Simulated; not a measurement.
# C6H18PdS2 (cis-PdMe2(SMe2)2): the cost of one run

Method: the settings change from run to run; program: unnamed code, Gaussian basis.

3 further runs of the same task are left out: 1 that didn't finish, 2 set aside as unsound or not needed.

## Step 1: The relaxed structure

The structure was relaxed beforehand with PBE-D4/def2-SVP. Pd takes a core potential in def2 sets; no spin-orbit term is included.

27 atoms, charge 0, spin multiplicity 1.

Atoms are counted from 1 here; the program's logs count them from 0.

Bond lengths: Pd1–C2 2.041 Å, Pd1–C6 2.042 Å, Pd1–S10 2.445 Å, Pd1–S19 2.446 Å, C2–H3 1.112 Å, C2–H4 1.107 Å, C2–H5 1.114 Å, C6–H7 1.113 Å, C6–H8 1.107 Å, C6–H9 1.114 Å, S10–C11 1.819 Å, S10–C12 1.824 Å, C11–H13 1.108 Å, C11–H14 1.108 Å, C11–H15 1.106 Å, C12–H16 1.108 Å, C12–H17 1.108 Å, C12–H18 1.106 Å and more. Angles: C2–Pd1–C6 88.5°, C2–Pd1–S10 176.2°, C2–Pd1–S19 94.0°, C6–Pd1–S10 94.0°, C6–Pd1–S19 176.4°, S10–Pd1–S19 83.6°, Pd1–C2–H3 108.6°, Pd1–C2–H4 114.6°, Pd1–C2–H5 107.9°, H3–C2–H4 108.3°, H3–C2–H5 109.0°, H4–C2–H5 108.3°, Pd1–C6–H7 108.6°, Pd1–C6–H8 114.7°, Pd1–C6–H9 107.8°, H7–C6–H8 108.3°, H7–C6–H9 109.0°, H8–C6–H9 108.3° and more.

## Step 2: B3LYP/def2-mTZVPP

Set apart from the defaults: charge +1, multiplicity 2, D3(BJ) dispersion.

in.yaml

```yaml
crystal:
  periodic: [false, false, false]
  atoms:
    - {symbol: Pd, position_ang: [0.444540, 0.524296, 0.077173]}
    - {symbol: C, position_ang: [2.446535, 0.779102, -0.229643]}
    - {symbol: H, position_ang: [2.999975, 0.143314, 0.496209]}
    - {symbol: H, position_ang: [2.801378, 1.821896, -0.119694]}
    - {symbol: H, position_ang: [2.681089, 0.437964, -1.263762]}
    - {symbol: C, position_ang: [0.350862, 2.457627, 0.726752]}
    - {symbol: H, position_ang: [-0.255301, 3.046374, 0.002763]}
    - {symbol: H, position_ang: [1.333878, 2.954147, 0.842791]}
    - {symbol: H, position_ang: [-0.161410, 2.460591, 1.716030]}
    - {symbol: S, position_ang: [-1.961950, 0.152147, 0.295533]}
    - {symbol: C, position_ang: [-2.868422, 1.700681, 0.591718]}
    - {symbol: C, position_ang: [-2.162974, -0.642300, 1.924667]}
    - {symbol: H, position_ang: [-2.402943, 2.279541, 1.413255]}
    - {symbol: H, position_ang: [-3.929641, 1.478587, 0.817739]}
    - {symbol: H, position_ang: [-2.804373, 2.291019, -0.341659]}
    - {symbol: H, position_ang: [-1.722079, -0.009296, 2.719539]}
    - {symbol: H, position_ang: [-3.234215, -0.839824, 2.129504]}
    - {symbol: H, position_ang: [-1.611894, -1.600179, 1.871574]}
    - {symbol: S, position_ang: [0.471234, -1.831283, -0.580022]}
    - {symbol: C, position_ang: [2.163201, -2.492444, -0.662464]}
    - {symbol: C, position_ang: [0.055011, -1.819761, -2.354633]}
    - {symbol: H, position_ang: [2.818468, -1.824464, -1.254501]}
    - {symbol: H, position_ang: [2.149070, -3.513214, -1.092189]}
    - {symbol: H, position_ang: [2.540251, -2.533010, 0.376663]}
    - {symbol: H, position_ang: [0.762105, -1.174035, -2.911524]}
    - {symbol: H, position_ang: [0.061806, -2.850994, -2.761106]}
    - {symbol: H, position_ang: [-0.964222, -1.396471, -2.430703]}
basis:
  gaussian: {orbitals: def2-mTZVPP}
total_charge: 1
magnetization: {spin_polarized: true, initial_magnetization: 1}
hamiltonian: {xc: {name: B3LYP}, dispersion: d3bj}
scf: {omitted_lower_state_checks: [starts]}
output: {forces: true}
```

Command:

```sh
dft run in.yaml --threads 4 --pin off --events-out ev --progress --plain --max-ram 9574MiB
```

Q: Estimate wall time and peak memory on 4 threads of Arm Neoverse V1, shared host.

About 33 s, with a peak of 1.8 GiB.
